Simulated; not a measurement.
# A spherical jellium cluster from 20 to 23 electrons

Which level does each new electron take in a jellium sphere with rs = 3.04 bohr, and at which counts is the cluster hardest to charge further? The background charge grows with the count, so each cluster is neutral; its cation and anion are computed too.

Method: non-relativistic spin-polarised Kohn-Sham, PBEsol, spherically averaged shells; computed with a radial solver, version 2.

## Step 1: The model

```
well                     : a jellium sphere with rs = 3.04 bohr
functional               : PBEsol
levels                   : named by radial order: 1s, 1p, 1d, 2s, 1f and so on
units                    : hartree and bohr; summary energies in eV
configuration carried in : 1s2 1p6 1d10 2s(up 1, down 0) (N = 19, energy -1.161333)
```

## Step 2: 20 electrons

Trying: add 2s down. Settings of this run:

```ini
kind = jellium
xc = PBESOL
rs = 3.04  # bohr
electrons = 20
background = 20  # e
configuration = 1s2 1p6 1d10 2s2
```

Launch:

```sh
$ python run_model.py task.json out
```

task.json names the series; the program runs every candidate in turn, and a move starts from the lowest state found so far. In the records, mag is the spin moment and err the last SCF error.

The program writes no log. Results of the run, from its result record (rounded, main fields):

```text
{
  "status": "converged",
  "energy_total [hartree]": -1.2297134,
  "energy_kinetic [hartree]": 2.013329,
  "energy_external [hartree]": -56.82834,
  "energy_hartree [hartree]": 27.82666,
  "energy_xc [hartree]": -3.32582,
  "energy_background [hartree]": 29.08446,
  "orbitals [level, occupation, hartree, mean radius in bohr]": [
    ["1s up", 1, -0.256174, 5.20116],
    ["1p up", 3, -0.20832, 6.17327],
    ["1d up", 5, -0.148266, 6.93592],
    ["2s up", 1, -0.120138, 6.06338],
    ["1s down", 1, -0.256174, 5.20116],
    ["1p down", 3, -0.20832, 6.17327],
    ["1d down", 5, -0.148266, 6.93592],
    ["2s down", 1, -0.120138, 6.06338]
  ],
  "r2_mean [bohr^2]": 45.73209,
  "mag [bohr magneton]": 0,
  "err": 3.9e-10,
  "spill_out [electrons]": 3.536599
}
```

Trying: add 1f up. Changed: configuration = 1s2 1p6 1d10 2s(up 1, down 0) 1f(up 1, down 0).

Result:

```text
{
  "status": "converged",
  "energy_total [hartree]": -1.19192028,
  "energy_kinetic [hartree]": 2.076923,
  "energy_external [hartree]": -56.82794,
  "energy_hartree [hartree]": 27.82032,
  "energy_xc [hartree]": -3.34569,
  "energy_background [hartree]": 29.08446,
  "orbitals [level, occupation, hartree, mean radius in bohr]": [
    ["1s up", 1, -0.265111, 4.88137],
    ["1p up", 3, -0.211072, 6.10225],
    ["1d up", 5, -0.149673, 6.93431],
    ["2s up", 1, -0.135872, 5.9352],
    ["1f up", 1, -0.0814966, 7.7206],
    ["1s down", 1, -0.25552, 5.12601],
    ["1p down", 3, -0.206224, 6.07634],
    ["1d down", 5, -0.144248, 6.86553]
  ],
  "r2_mean [bohr^2]": 45.6884,
  "mag [bohr magneton]": 2,
  "err": 6.2e-10,
  "spill_out [electrons]": 3.447689
}
```

Trying: add 1f down. Changed: configuration = 1s2 1p6 1d10 2s(up 1, down 0) 1f(up 0, down 1).

Result:

```text
{
  "status": "converged",
  "energy_total [hartree]": -1.18952593,
  "energy_kinetic [hartree]": 2.077849,
  "energy_external [hartree]": -56.82803,
  "energy_hartree [hartree]": 27.82016,
  "energy_xc [hartree]": -3.343957,
  "energy_background [hartree]": 29.08446,
  "orbitals [level, occupation, hartree, mean radius in bohr]": [
    ["1s up", 1, -0.264229, 4.80887],
    ["1p up", 3, -0.20859, 6.04748],
    ["1d up", 5, -0.146097, 6.89927],
    ["2s up", 1, -0.133521, 5.95595],
    ["1s down", 1, -0.256843, 5.19678],
    ["1p down", 3, -0.208894, 6.13002],
    ["1d down", 5, -0.14799, 6.90432],
    ["1f down", 1, -0.0792201, 7.68971]
  ],
  "r2_mean [bohr^2]": 45.68698,
  "mag [bohr magneton]": 0,
  "err": 9.1e-10,
  "spill_out [electrons]": 3.443302
}
```

The cation, at the same background. Changed: electrons = 19, configuration = 1s2 1p6 1d10 2s(up 1, down 0).

Result:

```text
{
  "status": "converged",
  "energy_total [hartree]": -1.06061077,
  "energy_kinetic [hartree]": 1.987252,
  "energy_external [hartree]": -54.65407,
  "energy_hartree [hartree]": 25.72759,
  "energy_xc [hartree]": -3.205846,
  "energy_background [hartree]": 29.08446,
  "orbitals [level, occupation, hartree, mean radius in bohr]": [
    ["1s up", 1, -0.370857, 4.85029],
    ["1p up", 3, -0.316067, 6.017],
    ["1d up", 5, -0.252892, 6.79753],
    ["2s up", 1, -0.23666, 5.7339],
    ["1s down", 1, -0.362249, 5.16009],
    ["1p down", 3, -0.313645, 6.0447],
    ["1d down", 5, -0.250998, 6.76767]
  ],
  "r2_mean [bohr^2]": 43.36542,
  "mag [bohr magneton]": 1,
  "err": 5.6e-10,
  "spill_out [electrons]": 2.74386
}
```

The anion, at the same background (1s2 1p6 1d10 2s2 1f(up 1, down 0)): an occupied level came out unbound, so its energy isn't used.

| candidate | configuration | above the lowest (eV) |
| --- | --- | --- |
| add 2s down | 1s2 1p6 1d10 2s2 | lowest |
| add 1f up | 1s2 1p6 1d10 2s(up 1, down 0) 1f(up 1, down 0) | 1.03 |
| add 1f down | 1s2 1p6 1d10 2s(up 1, down 0) 1f(up 0, down 1) | 1.09 |

The series goes on from 1s2 1p6 1d10 2s2.

## Step 3: 21 electrons

Trying: add 1f up. Settings of this run:

```ini
kind = jellium
xc = PBESOL
rs = 3.04  # bohr
electrons = 21
background = 21  # e
configuration = 1s2 1p6 1d10 2s2 1f(up 1, down 0)
```

The program writes no log. Results of the run, from its result record (rounded, main fields):

```text
{
  "status": "converged",
  "energy_total [hartree]": -1.2649526,
  "energy_kinetic [hartree]": 2.149442,
  "energy_external [hartree]": -61.66395,
  "energy_hartree [hartree]": 30.20086,
  "energy_xc [hartree]": -3.49964,
  "energy_background [hartree]": 31.54834,
  "orbitals [level, occupation, hartree, mean radius in bohr]": [
    ["1s up", 1, -0.260188, 5.26367],
    ["1p up", 3, -0.21347, 6.24603],
    ["1d up", 5, -0.154805, 7.00241],
    ["2s up", 1, -0.127131, 6.05218],
    ["1f up", 1, -0.0878888, 7.74509],
    ["1s down", 1, -0.258711, 5.20057],
    ["1p down", 3, -0.210843, 6.20082],
    ["1d down", 5, -0.151324, 6.97242],
    ["2s down", 1, -0.1249, 6.06402]
  ],
  "r2_mean [bohr^2]": 47.13849,
  "mag [bohr magneton]": 1,
  "err": 1.9e-09,
  "spill_out [electrons]": 3.658668
}
```

The cation, at the same background. Changed: electrons = 20, configuration = 1s2 1p6 1d10 2s2.

Result:

```text
{
  "status": "converged",
  "energy_total [hartree]": -1.12760652,
  "energy_kinetic [hartree]": 2.06258,
  "energy_external [hartree]": -59.41187,
  "energy_hartree [hartree]": 28.03197,
  "energy_xc [hartree]": -3.358624,
  "energy_background [hartree]": 31.54834,
  "orbitals [level, occupation, hartree, mean radius in bohr]": [
    ["1s up", 1, -0.364196, 5.2374],
    ["1p up", 3, -0.317028, 6.1696],
    ["1d up", 5, -0.256898, 6.87819],
    ["2s up", 1, -0.225772, 5.84073],
    ["1s down", 1, -0.364196, 5.2374],
    ["1p down", 3, -0.317028, 6.1696],
    ["1d down", 5, -0.256898, 6.87819],
    ["2s down", 1, -0.225772, 5.84073]
  ],
  "r2_mean [bohr^2]": 44.88138,
  "mag [bohr magneton]": 0,
  "err": 4.9e-10,
  "spill_out [electrons]": 2.963861
}
```

The anion, at the same background (1s2 1p6 1d10 2s2 1f(up 2, down 0)): an occupied level came out unbound, so its energy isn't used.

The series goes on from 1s2 1p6 1d10 2s2 1f(up 1, down 0).

From the same record, its empty bound levels (hartree) and its density (bohr, e/bohr³):

```text
empty: [["2p up", -0.060151], ["1g up", -0.01719], ["1f down", -0.083852], ["2p down", -0.057737], ["1g down", -0.013019]]
r: [0.2746, 0.9647, 1.655, 2.345, 3.035, 3.725, 4.415, 5.105, 5.795, 6.485, 7.176, 7.866, 8.556, 9.246, 9.936, 10.63, 11.32, 12.01, 12.7, 13.39]
n: [0.0113, 0.01076, 0.009843, 0.008912, 0.008334, 0.008292, 0.008669, 0.009079, 0.009024, 0.008157, 0.006508, 0.004508, 0.002714, 0.001462, 0.0007295, 0.0003451, 0.0001601, 7.355e-05, 3.367e-05, 1.538e-05]
```

## Step 4: N = 22

Trying: add 1f up. Settings of this run:

```ini
kind = jellium
xc = PBESOL
rs = 3.04  # bohr
electrons = 22
background = 22  # e
configuration = 1s2 1p6 1d10 2s2 1f(up 2, down 0)
```

The program writes no log. Results of the run, from its result record (rounded, main fields):

```text
{
  "status": "converged",
  "energy_total [hartree]": -1.30743132,
  "energy_kinetic [hartree]": 2.282614,
  "energy_external [hartree]": -66.6676,
  "energy_hartree [hartree]": 32.66305,
  "energy_xc [hartree]": -3.677205,
  "energy_background [hartree]": 34.09171,
  "orbitals [level, occupation, hartree, mean radius in bohr]": [
    ["1s up", 1, -0.263555, 5.3218],
    ["1p up", 3, -0.217858, 6.31534],
    ["1d up", 5, -0.160473, 7.06694],
    ["2s up", 1, -0.133331, 6.04638],
    ["1f up", 2, -0.0947458, 7.78773],
    ["1s down", 1, -0.260688, 5.19867],
    ["1p down", 3, -0.212787, 6.22912],
    ["1d down", 5, -0.15381, 7.01154],
    ["2s down", 1, -0.129146, 6.07487]
  ],
  "r2_mean [bohr^2]": 48.48412,
  "mag [bohr magneton]": 2,
  "err": 1.9e-09,
  "spill_out [electrons]": 3.769012
}
```

Trying: add 1f down. Changed: configuration = 1s2 1p6 1d10 2s2 1f(up 1, down 1).

Result:

```text
{
  "status": "converged",
  "energy_total [hartree]": -1.303606,
  "energy_kinetic [hartree]": 2.281664,
  "energy_external [hartree]": -66.66414,
  "energy_hartree [hartree]": 32.65975,
  "energy_xc [hartree]": -3.672592,
  "energy_background [hartree]": 34.09171,
  "orbitals [level, occupation, hartree, mean radius in bohr]": [
    ["1s up", 1, -0.262322, 5.26028],
    ["1p up", 3, -0.215541, 6.27385],
    ["1d up", 5, -0.157397, 7.04137],
    ["2s up", 1, -0.131582, 6.06217],
    ["1f up", 1, -0.0912088, 7.77897],
    ["1s down", 1, -0.262322, 5.26028],
    ["1p down", 3, -0.215541, 6.27385],
    ["1d down", 5, -0.157397, 7.04137],
    ["2s down", 1, -0.131582, 6.06217],
    ["1f down", 1, -0.0912088, 7.77897]
  ],
  "r2_mean [bohr^2]": 48.49764,
  "mag [bohr magneton]": 0,
  "err": 1.8e-09,
  "spill_out [electrons]": 3.771287
}
```

Trying: add 2p up. Changed: configuration = 1s2 1p6 1d10 2s2 1f(up 1, down 0) 2p(up 1, down 0).

Result:

```text
{
  "status": "converged",
  "energy_total [hartree]": -1.27856613,
  "energy_kinetic [hartree]": 2.258725,
  "energy_external [hartree]": -66.51412,
  "energy_hartree [hartree]": 32.52902,
  "energy_xc [hartree]": -3.643906,
  "energy_background [hartree]": 34.09171,
  "orbitals [level, occupation, hartree, mean radius in bohr]": [
    ["1s up", 1, -0.268614, 5.3608],
    ["1p up", 3, -0.223576, 6.31963],
    ["1d up", 5, -0.166266, 7.07034],
    ["2s up", 1, -0.137024, 6.1133],
    ["1f up", 1, -0.100602, 7.7943],
    ["2p up", 1, -0.0716859, 7.79611],
    ["1s down", 1, -0.263395, 5.37832],
    ["1p down", 3, -0.218685, 6.30711],
    ["1d down", 5, -0.16115, 7.02786],
    ["2s down", 1, -0.129853, 6.01502]
  ],
  "r2_mean [bohr^2]": 49.18905,
  "mag [bohr magneton]": 2,
  "err": 1.5e-09,
  "spill_out [electrons]": 3.998222
}
```

Trying: move 1f up to 1f down: the same state as a run above.

The cation, at the same background. Changed: electrons = 21, configuration = 1s2 1p6 1d10 2s2 1f(up 1, down 0).

Result:

```text
{
  "status": "converged",
  "energy_total [hartree]": -1.1634599,
  "energy_kinetic [hartree]": 2.19985,
  "energy_external [hartree]": -64.33501,
  "energy_hartree [hartree]": 30.41309,
  "energy_xc [hartree]": -3.53311,
  "energy_background [hartree]": 34.09171,
  "orbitals [level, occupation, hartree, mean radius in bohr]": [
    ["1s up", 1, -0.36662, 5.29854],
    ["1p up", 3, -0.320539, 6.24392],
    ["1d up", 5, -0.261834, 6.95087],
    ["2s up", 1, -0.231515, 5.85093],
    ["1f up", 1, -0.193844, 7.60017],
    ["1s down", 1, -0.364991, 5.23545],
    ["1p down", 3, -0.317776, 6.20068],
    ["1d down", 5, -0.258247, 6.92318],
    ["2s down", 1, -0.229327, 5.86777]
  ],
  "r2_mean [bohr^2]": 46.30132,
  "mag [bohr magneton]": 1,
  "err": 1e-09,
  "spill_out [electrons]": 3.079946
}
```

The anion, at the same background (1s2 1p6 1d10 2s2 1f(up 3, down 0)): an occupied level came out unbound, so its energy isn't used.

| candidate | configuration | above the lowest (eV) |
| --- | --- | --- |
| add 1f up | 1s2 1p6 1d10 2s2 1f(up 2, down 0) | lowest |
| add 1f down | 1s2 1p6 1d10 2s2 1f(up 1, down 1) | 0.104 |
| add 2p up | 1s2 1p6 1d10 2s2 1f(up 1, down 0) 2p(up 1, down 0) | 0.785 |
| move 1f up to 1f down | 1s2 1p6 1d10 2s2 1f(up 1, down 1) | 0.104 |

The series goes on from 1s2 1p6 1d10 2s2 1f(up 2, down 0).

## Step 5: 23 electrons

Trying: add 1f up. Settings of this run:

```ini
kind = jellium
xc = PBESOL
rs = 3.04  # bohr
electrons = 23
background = 23  # e
configuration = 1s2 1p6 1d10 2s2 1f(up 3, down 0)
```

The program writes no log. Results of the run, from its result record (rounded, main fields):

```text
{
  "status": "converged",
  "energy_total [hartree]": -1.35653658,
  "energy_kinetic [hartree]": 2.412683,
  "energy_external [hartree]": -71.83544,
  "energy_hartree [hartree]": 35.21074,
  "energy_xc [hartree]": -3.857882,
  "energy_background [hartree]": 36.71335,
  "orbitals [level, occupation, hartree, mean radius in bohr]": [
    ["1s up", 1, -0.266405, 5.37607],
    ["1p up", 3, -0.221632, 6.38192],
    ["1d up", 5, -0.165439, 7.13015],
    ["2s up", 1, -0.138905, 6.04571],
    ["1f up", 3, -0.100852, 7.83301],
    ["1s down", 1, -0.262239, 5.19487],
    ["1p down", 3, -0.214276, 6.25746],
    ["1d down", 5, -0.155837, 7.05246],
    ["2s down", 1, -0.132966, 6.0944]
  ],
  "r2_mean [bohr^2]": 49.78247,
  "mag [bohr magneton]": 3,
  "err": 1.2e-09,
  "spill_out [electrons]": 3.869602
}
```

Trying: add 1f down. Changed: configuration = 1s2 1p6 1d10 2s2 1f(up 2, down 1).

Result:

```text
{
  "status": "converged",
  "energy_total [hartree]": -1.34924327,
  "energy_kinetic [hartree]": 2.410891,
  "energy_external [hartree]": -71.82884,
  "energy_hartree [hartree]": 35.20448,
  "energy_xc [hartree]": -3.849129,
  "energy_background [hartree]": 36.71335,
  "orbitals [level, occupation, hartree, mean radius in bohr]": [
    ["1s up", 1, -0.265378, 5.31556],
    ["1p up", 3, -0.219571, 6.34313],
    ["1d up", 5, -0.16269, 7.10775],
    ["2s up", 1, -0.137531, 6.06432],
    ["1f up", 2, -0.0977085, 7.82652],
    ["1s down", 1, -0.263994, 5.25557],
    ["1p down", 3, -0.217131, 6.30211],
    ["1d down", 5, -0.159511, 7.08229],
    ["2s down", 1, -0.135571, 6.08067],
    ["1f down", 1, -0.0940774, 7.81702]
  ],
  "r2_mean [bohr^2]": 49.80646,
  "mag [bohr magneton]": 1,
  "err": 5.5e-10,
  "spill_out [electrons]": 3.874198
}
```

Trying: add 2p up. Changed: configuration = 1s2 1p6 1d10 2s2 1f(up 2, down 0) 2p(up 1, down 0).

Result:

```text
{
  "status": "converged",
  "energy_total [hartree]": -1.32673111,
  "energy_kinetic [hartree]": 2.391431,
  "energy_external [hartree]": -71.69099,
  "energy_hartree [hartree]": 35.08437,
  "energy_xc [hartree]": -3.82489,
  "energy_background [hartree]": 36.71335,
  "orbitals [level, occupation, hartree, mean radius in bohr]": [
    ["1s up", 1, -0.27089, 5.41958],
    ["1p up", 3, -0.226829, 6.38795],
    ["1d up", 5, -0.170739, 7.13378],
    ["2s up", 1, -0.141977, 6.10792],
    ["1f up", 2, -0.106217, 7.83812],
    ["2p up", 1, -0.0762804, 7.7043],
    ["1s down", 1, -0.26403, 5.38691],
    ["1p down", 3, -0.21945, 6.34343],
    ["1d down", 5, -0.162572, 7.07392],
    ["2s down", 1, -0.133048, 6.02768]
  ],
  "r2_mean [bohr^2]": 50.39553,
  "mag [bohr magneton]": 3,
  "err": 1.9e-09,
  "spill_out [electrons]": 4.092849
}
```

Trying: move 1f up to 1f down: the same state as a run above.

The cation, at the same background. Changed: electrons = 22, configuration = 1s2 1p6 1d10 2s2 1f(up 2, down 0).

Result:

```text
{
  "status": "converged",
  "energy_total [hartree]": -1.20672172,
  "energy_kinetic [hartree]": 2.333624,
  "energy_external [hartree]": -69.42318,
  "energy_hartree [hartree]": 32.88057,
  "energy_xc [hartree]": -3.711081,
  "energy_background [hartree]": 36.71335,
  "orbitals [level, occupation, hartree, mean radius in bohr]": [
    ["1s up", 1, -0.368545, 5.35533],
    ["1p up", 3, -0.32344, 6.3146],
    ["1d up", 5, -0.266046, 7.02084],
    ["2s up", 1, -0.236567, 5.8638],
    ["1f up", 2, -0.199395, 7.65913],
    ["1s down", 1, -0.365419, 5.23194],
    ["1p down", 3, -0.318135, 6.23157],
    ["1d down", 5, -0.259198, 6.96904],
    ["2s down", 1, -0.232448, 5.90043]
  ],
  "r2_mean [bohr^2]": 47.66911,
  "mag [bohr magneton]": 2,
  "err": 1.6e-09,
  "spill_out [electrons]": 3.186299
}
```

The anion, at the same background. Changed: electrons = 24, configuration = 1s2 1p6 1d10 2s2 1f(up 4, down 0).

Result:

```text
{
  "status": "converged",
  "energy_total [hartree]": -1.40985805,
  "energy_kinetic [hartree]": 2.475172,
  "energy_external [hartree]": -74.13242,
  "energy_hartree [hartree]": 37.52874,
  "energy_xc [hartree]": -3.994706,
  "energy_background [hartree]": 36.71335,
  "orbitals [level, occupation, hartree, mean radius in bohr]": [
    ["1s up", 1, -0.168988, 5.38429],
    ["1p up", 3, -0.124342, 6.44043],
    ["1d up", 5, -0.0691734, 7.24139],
    ["2s up", 1, -0.0456146, 6.27072],
    ["1f up", 4, -0.00664581, 8.04787],
    ["1s down", 1, -0.164143, 5.14958],
    ["1p down", 3, -0.115352, 6.27413],
    ["1d down", 5, -0.0572593, 7.13662],
    ["2s down", 1, -0.0379842, 6.32244]
  ],
  "r2_mean [bohr^2]": 52.18832,
  "mag [bohr magneton]": 4,
  "err": 8.5e-10,
  "spill_out [electrons]": 4.650633
}
```

| candidate | configuration | above the lowest (eV) |
| --- | --- | --- |
| add 1f up | 1s2 1p6 1d10 2s2 1f(up 3, down 0) | lowest |
| add 1f down | 1s2 1p6 1d10 2s2 1f(up 2, down 1) | 0.198 |
| add 2p up | 1s2 1p6 1d10 2s2 1f(up 2, down 0) 2p(up 1, down 0) | 0.811 |
| move 1f up to 1f down | 1s2 1p6 1d10 2s2 1f(up 2, down 1) | 0.198 |

Lowest: 1s2 1p6 1d10 2s2 1f(up 3, down 0).

## Step 6: Collected

| N | configuration | unpaired | E/N (eV) | ionisation (eV) | affinity (eV) | second difference (eV) | spill-out (e) |
| --- | --- | --- | --- | --- | --- | --- | --- |
| 20 | 1s2 1p6 1d10 2s2 | 0 | -1.673 | 4.60 | - | 0.902 | 3.54 |
| 21 | 1s2 1p6 1d10 2s2 1f(up 1, down 0) | 1 | -1.639 | 3.74 | - | -0.197 | 3.66 |
| 22 | 1s2 1p6 1d10 2s2 1f(up 2, down 0) | 2 | -1.617 | 3.92 | - | -0.180 | 3.77 |
| 23 | 1s2 1p6 1d10 2s2 1f(up 3, down 0) | 3 | -1.605 | 4.08 | 1.45 | - | 3.87 |

The second difference is E(N+1) + E(N-1) - 2E(N) of neutral clusters.

Density of N = 23:

r (bohr), 1000 × density and a bar:
```
     0.28      11.25 ##############################
     1.35      10.21 ###########################
     2.41       8.69 #######################
     3.47       8.00 #####################
     4.54       8.54 #######################
     5.60       9.20 #########################
     6.67       8.37 ######################
     7.73       5.70 ###############
     8.79       2.78 #######
     9.86       1.04 ###
    10.92       0.33 #
    11.98       0.10 
    13.05       0.03 
    14.11       0.01
```

## Step 7: What came out

```
                 quantity                                 value
       closed shells at N                                    20
largest second difference  0.902 eV at N = 20 (of N = 20 to 22)
  most unpaired electrons                           3 at N = 23
      ionisation energies                       3.74 to 4.60 eV
  configuration at N = 23     1s2 1p6 1d10 2s2 1f(up 3, down 0)
```

**Reading.** All occupied shells are full at N = 20, and the second difference peaks there. The largest moment in range is 3, first at N = 23: exchange favours parallel spins in open shells. The anion gave no bound, converged state at N = 20, 21 and 22; semilocal functionals bind extra electrons too weakly, through self-interaction. The ions keep the filling of the neutral cluster, less or plus one electron, without a search of their own. Spherical averaging forbids deformation, and the greedy search can miss a lower configuration.
